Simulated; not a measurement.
# Mg11Ti5: levels at named points, part 4 of 4

Aim: the gap, band edges and levels at named points of Mg11Ti5.

DFT PBEsol, scalar-relativistic, plane waves, PAW. Earlier steps stand in the parts before.

## Step 5: The run at PBEsol

Input file input.yaml:

```yaml
crystal:
  lattice:
    - [2.3198148716, -5.7936755302, -0.4305774291]
    - [-5.7403190289, -0.6365059413, 0.3300716258]
    - [0.536989953, -0.4969027661, -9.3143015221]
  atoms:
    - { symbol: Ti, position: [0.1717322497, 0.4006305603, 0.3772025143] }
    - { symbol: Ti, position: [0.0716085428, 0.3447675725, 0.8763510293] }
    - { symbol: Mg, position: [0.6868438772, 0.4028902236, 0.3952962979] }
    - { symbol: Mg, position: [0.5641619573, 0.3512231994, 0.8531743311] }
    - { symbol: Ti, position: [0.0785585521, 0.8583392864, 0.3417384299] }
    - { symbol: Mg, position: [0.1775817001, 0.8890815924, 0.9038022432] }
    - { symbol: Mg, position: [0.5644245769, 0.8524062072, 0.3418687729] }
    - { symbol: Mg, position: [0.6883260104, 0.8962186476, 0.9072057904] }
    - { symbol: Mg, position: [0.4320118239, 0.1535620701, 0.1488003946] }
    - { symbol: Mg, position: [0.3051136002, 0.113321986, 0.5980050896] }
    - { symbol: Ti, position: [0.9707653314, 0.1630824121, 0.1481754912] }
    - { symbol: Mg, position: [0.8272783661, 0.1009213433, 0.6013930183] }
    - { symbol: Ti, position: [0.2786626178, 0.5900827073, 0.1109639381] }
    - { symbol: Mg, position: [0.4231259748, 0.6461974606, 0.6469463708] }
    - { symbol: Mg, position: [0.8163897088, 0.5986201734, 0.1049596949] }
    - { symbol: Mg, position: [0.9434151105, 0.6386545578, 0.6441165932] }
basis:
  ecutwfc: 420
kpoints:
  mp_grid: { grid: [6, 6, 4] }
  band_path:
    path: [[0.0, 0.0, 0.0], [-0.5, -0.5, 0.0], [0.0, 0.0, -0.5]]
    npoints: 1
hamiltonian:
  xc: pbesol
scf:
  occupations: { method: gaussian, width: 0.1 }
  n_extra_bands: 11
output:
  forces: true
  stress: true
  eigenvalues: true
```

Command:

```
dft run input.yaml --threads 4 --pin off --max-ram 10240MiB --backend cpu --events-out ev --progress --plain --runs-dir out
```

Standard output (excerpt; [...] marks lines left out):

```text
Warning: RAYON_NUM_THREADS=4 ignored (pool sized by the plan → 4); use --threads N
scf.n_extra_bands = 11 over 85 filled bands (N_el = 170.0): the run solves 96 bands
[...]
Pseudopotentials: kind: paw
Pseudopotential: Ti, paw, valence charge 12, recommended cutoff 420 eV (normal), Ti.paw
Pseudopotential: Mg, paw, valence charge 10, recommended cutoff 420 eV (normal), Mg.paw
Functional definition: PBEsol
[...]
Crystal: 16 atoms, lattice volume = 321.502 Å³
[...]
  atom   5  Ti    -0.00162450     0.00102265    -0.00168721
  atom   6  Mg    -0.00043852    -0.00084561    -0.00032136
  atom   7  Mg     0.00029318     0.00050978    -0.00043916
  atom   8  Mg    -0.00056528    -0.00109882    -0.00088893
[...]
--- Stress (GPa, compression-positive) ---
       -0.012121      -0.002896      -0.011367
       -0.002896       0.012321       0.007283
       -0.011367       0.007283       0.001523
  P = ⅓ Tr σ = 0.0006 GPa (0.006 kbar)
--- Band table (eV; the first three rows and the last of 76) ---
[...]
```

Wall time 57 s (4 threads of Intel Xeon Platinum 8375C at 2.90GHz (Ice Lake), shared host); peak memory 1.9 GiB.

Levels at named points, in eV from the top of the last band filled by count:

| point | band 83 | band 84 | band 85 | band 86 | band 87 | band 88 |
| --- | --- | --- | --- | --- | --- | --- |
| Γ | -0.56 | -0.40 | -0.28 | -0.13 | -0.08 | 0.20 |
| top* | -0.23 | -0.08 | 0.00 | 0.21 | 0.26 | 0.32 |
| bottom* | -0.54 | -0.39 | -0.29 | -0.26 | 0.01 | 0.15 |

* Points where the relaxation's level has its edges, typed into the path; another level's edges can lie beside them.

## Step 6: The ladder

| level | k mesh | gap (eV) | least direct gap (eV) | top at | bottom at | CPU time (s) |
| --- | --- | --- | --- | --- | --- | --- |
| PBEsol | 6×6×4 | 0.00 | 0.03 | (-0.50, -0.50, 0.00) | (0.00, 0.00, -0.50) | 220 |

Gaps are by band count over the mesh and the named points; a gap of 0 means that the bands overlap or touch.

## Step 7: What came out

The summary covers parts 1 to 4. Changes of volume or cell count from the first structure of part 1.

| quantity | value |
| --- | --- |
| relaxed cell | a = 5.785 Å, b = 6.256 Å, c = 9.343 Å, α = 82.00°, β = 83.80°, γ = 74.34° |
| space group (0.01 Å) | P1 (No. 1) |
| volume | 20.09 Å³/atom |
| formation energy (elements from runs with the same settings, not shown) | +0.14 eV/atom |
| gap, PBEsol | 0.00 eV |

The relaxed volume is 6.0 % smaller than at the start. The shape changed too: the edges of the input's cell moved by +0.2, -7.3, -7.8 %. At PBEsol the bands touch or overlap.
